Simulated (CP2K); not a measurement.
**AlGeNH4O (SMILES [NH2][GeH]1[O][AlH]1): PM3**

What is the energy change on altering one bond length of AlGeNH4O at PM3? 

The results are computed with CP2K 2026.2.

2 further runs of the same task are left out: 1 that didn't finish, 1 set aside as unsound or not needed.

**1. The molecule**

AlGeNH4O has 8 atoms, charge 0, and is taken as a singlet. As SMILES, `[NH2][GeH]1[O][AlH]1`. The coordinates come from a PBE0-D4/def2-TZVP relaxation. This is one conformer, not always the lowest.

Bond lengths: N1–Ge2 1.822 Å, Ge2–O3 1.896 Å, Ge2–Al4 2.331 Å, O3–Al4 1.699 Å, N1–H5 1.009 Å, N1–H6 1.008 Å, Ge2–H7 1.543 Å, Al4–H8 1.577 Å. Some angles: N1–Ge2–O3 114.7°, N1–Ge2–Al4 126.9°, O3–Ge2–Al4 46.0°, Ge2–O3–Al4 80.7°, Ge2–Al4–O3 53.4°, N1–Ge2–H7 103.9°, O3–Ge2–H7 108.8°, Al4–Ge2–H7 128.4°, Ge2–N1–H5 116.8°, Ge2–N1–H6 117.5°.

**2. The energy at PM3**

Input file molecule.xyz:

```xyz
8

N     -1.000700     1.330400     0.514400
Ge     0.239100     0.000100     0.626900
O      1.177500    -0.346000    -0.983500
Al     0.431500    -1.856900    -0.769100
H     -0.662600     2.276400     0.611900
H     -1.682100     1.271200    -0.226100
H      1.237900     0.511900     1.685400
H      0.351700    -3.244100    -1.515600
```

Input file qs.inp:

```
&GLOBAL
    PROJECT_NAME qs
    RUN_TYPE ENERGY
    PRINT_LEVEL MEDIUM
&END GLOBAL
&FORCE_EVAL
    METHOD QUICKSTEP
    &DFT
        CHARGE 0
        MULTIPLICITY 1
        # Quickstep
        &QS
            METHOD PM3
            EPS_DEFAULT 1.0E-10
            &SE
                &COULOMB
                    CUTOFF [angstrom] 50
                    RC_RANGE [angstrom] 0
                &END COULOMB
                &EXCHANGE
                    CUTOFF [angstrom] 50
                    RC_RANGE [angstrom] 0
                &END EXCHANGE
            &END SE
        &END QS
        # isolated system
        &POISSON
            PERIODIC NONE
            POISSON_SOLVER ANALYTIC
        &END POISSON
        &SCF
            SCF_GUESS ATOMIC
            EPS_SCF 1.0E-06
            MAX_SCF 80
            ADDED_MOS 2
            &DIAGONALIZATION
                ALGORITHM STANDARD
            &END DIAGONALIZATION
            &MIXING
                METHOD DIRECT_P_MIXING
                ALPHA 0.4
            &END MIXING
        &END SCF
        # extra output
        &PRINT
            &MOMENTS
                PERIODIC F
                REFERENCE COM
                MAX_MOMENT 1
            &END MOMENTS
            &MO ON
                ENERGIES T
                OCCUPATION_NUMBERS T
                NDIGITS 6
                &EACH
                    QS_SCF 0
                &END EACH
                ADD_LAST NUMERIC
            &END MO
            &HIRSHFELD OFF
            &END HIRSHFELD
        &END PRINT
    &END DFT
    # atoms, cell and kinds
    &SUBSYS
        &CELL
            ABC [angstrom] 14.9 17.5 15.2
            PERIODIC NONE
        &END CELL
        &TOPOLOGY
            COORD_FILE_NAME molecule.xyz
            COORD_FILE_FORMAT XYZ
            &CENTER_COORDINATES
            &END CENTER_COORDINATES
        &END TOPOLOGY
    &END SUBSYS
&END FORCE_EVAL
```

The run is started by

```console
$ OMP_NUM_THREADS=1 cp2k.psmp -i qs.inp -o qs.out
```

The log of the run (excerpt; [...] marks lines left out):

```text
CP2K| version string:                                       CP2K version 2026.2
[...]
 GLOBAL| Method name                                                        CP2K
[...]
 GLOBAL| Run type                                                         ENERGY
[...]
                             - Atoms:                                          8
[...]
                             - Spherical basis functions:                     20
[...]
 Number of electrons:                                                         22
[...]
     1 P_Mix/Diag. 0.40E+00    0.0     0.81548971       -19.7607730408 -1.98E+01
[...]
    25 DIIS/Diag.  0.14E-06    0.0     0.00000051       -24.0355396146 -1.10E-12
  *** SCF run converged in    25 steps ***
  Core-core repulsion energy [eV]:                            993.09633268081529
  Core Hamiltonian energy [eV]:                             -1041.74574393549233
  Two-electron integral energy [eV]:                        -1210.78176679404032
  Electronic energy [eV]:                                   -1647.13662733251226
  Total energy [eV]:                                         -654.04029465169708
  Atomic reference energy [eV]:                               653.97802038568079
  Heat of formation [kcal/mol]:                                -1.43607880394641
[...]
 SE_DIPOLE| Moment [Debye]          0.87186761       1.04548215       0.09125090
 SE_DIPOLE| Derivative [a.u.]       0.00000000       0.00000000       0.00000000
 ENERGY| Total FORCE_EVAL ( QS ) energy [hartree]            -24.035539614576162
[...]
```

Run time: 1.6 s. Hardware: 1 thread of Intel Xeon at 2.70GHz, shared host; peak memory 0.19 GiB.

**3. The distorted shape, same level**

Input file molecule.xyz:

```xyz
8

N     -1.169755     0.857386     0.465649
Ge     0.070045    -0.472914     0.578149
O      1.008445    -0.819014    -1.032251
Al     0.262445    -2.329914    -0.817851
H     -0.662600     2.276400     0.611900
H     -1.851155     0.798186    -0.274851
H      1.068845     0.038886     1.636649
H      0.182645    -3.717114    -1.564351
```

Input file job.inp:

```
&global
   project_name job
   run_type ENERGY
   print_level MEDIUM
&end global

&force_eval
   method Quickstep
   &dft
      &qs
         method PM3
         eps_default 1.0E-10
         &se
            &coulomb
               cutoff [angstrom] 50
               rc_range [angstrom] 0
            &end coulomb
            &exchange
               cutoff [angstrom] 50
               rc_range [angstrom] 0
            &end exchange
         &end se
      &end qs
      # cluster boundary conditions
      &poisson
         periodic NONE
         poisson_solver ANALYTIC
      &end poisson
      # self-consistent field
      &scf
         scf_guess ATOMIC
         eps_scf 1.0E-06
         max_scf 80
         added_mos 2
         &diagonalization
            algorithm STANDARD
         &end diagonalization
         &mixing
            method DIRECT_P_MIXING
            alpha 0.4
         &end mixing
      &end scf
      &print
         &moments
            periodic F
            reference COM
            max_moment 1
         &end moments
         &mo ON
            energies T
            occupation_numbers T
            ndigits 6
            &each
               qs_scf 0
            &end each
            add_last NUMERIC
         &end mo
         &hirshfeld OFF
         &end hirshfeld
      &end print
   &end dft
   &subsys
      # vacuum box
      &cell
         abc 14.9 18 15.2
         periodic NONE
      &end cell
      &topology
         coord_file_name molecule.xyz
         coord_file_format XYZ
         &center_coordinates
         &end center_coordinates
      &end topology
   &end subsys
&end force_eval
```

The run is started by

```console
$ OMP_NUM_THREADS=1 cp2k.psmp -i job.inp > job.out 2>&1
```

The log of the run (excerpt; [...] marks lines left out):

```text
CP2K| version string:                                       CP2K version 2026.2
[...]
 GLOBAL| Method name                                                        CP2K
[...]
 GLOBAL| Run type                                                         ENERGY
[...]
                             - Atoms:                                          8
[...]
                             - Spherical basis functions:                     20
[...]
 Number of electrons:                                                         22
[...]
     1 P_Mix/Diag. 0.40E+00    0.0     0.79563643       -19.9005544164 -1.99E+01
[...]
    25 DIIS/Diag.  0.18E-06    0.0     0.00000065       -23.9547691134 -6.93E-13
  *** SCF run converged in    25 steps ***
  Core-core repulsion energy [eV]:                            973.51918696401458
  Core Hamiltonian energy [eV]:                             -1038.00059871694566
  Two-electron integral energy [eV]:                        -1174.72201157636982
  Electronic energy [eV]:                                   -1625.36160450513034
  Total energy [eV]:                                         -651.84241754111588
  Atomic reference energy [eV]:                               653.97802038568079
  Heat of formation [kcal/mol]:                                49.24817544895296
[...]
 SE_DIPOLE| Moment [Debye]          0.76983931       1.02229165       0.16592850
 SE_DIPOLE| Derivative [a.u.]       0.00000000       0.00000000       0.00000000
 ENERGY| Total FORCE_EVAL ( QS ) energy [hartree]            -23.954769113444456
[...]
```

It took 2.5 s on 1 thread of Intel Xeon at 2.70GHz, shared host; peak memory 0.18 GiB.

**4. Results**

At PM3:

| quantity | value |
| --- | --- |
| first shape: total energy | -24.03554 Eh |
| first shape: dipole moment | 1.36 D |
| first shape: HOMO energy | -8.41 eV |
| first shape: LUMO energy | -2.49 eV |
| first shape: HOMO–LUMO gap | 5.92 eV |
| first shape: heat of formation | -1.4 kcal/mol |
| distorted shape: total energy | -23.95477 Eh |
| distorted shape: dipole moment | 1.29 D |
| distorted shape: HOMO energy | -8.38 eV |
| distorted shape: LUMO energy | -2.49 eV |
| distorted shape: HOMO–LUMO gap | 5.89 eV |
| distorted shape: heat of formation | 49.2 kcal/mol |
| energy change with the N1–H5 bond stretched from 1.009 to 1.514 Å | 2.198 eV |

In words: With the N1–H5 bond stretched from 1.009 to 1.514 Å the energy rises by 2.20 eV (51 kcal/mol). The first shape isn't relaxed at this level, so the change isn't measured from a minimum.
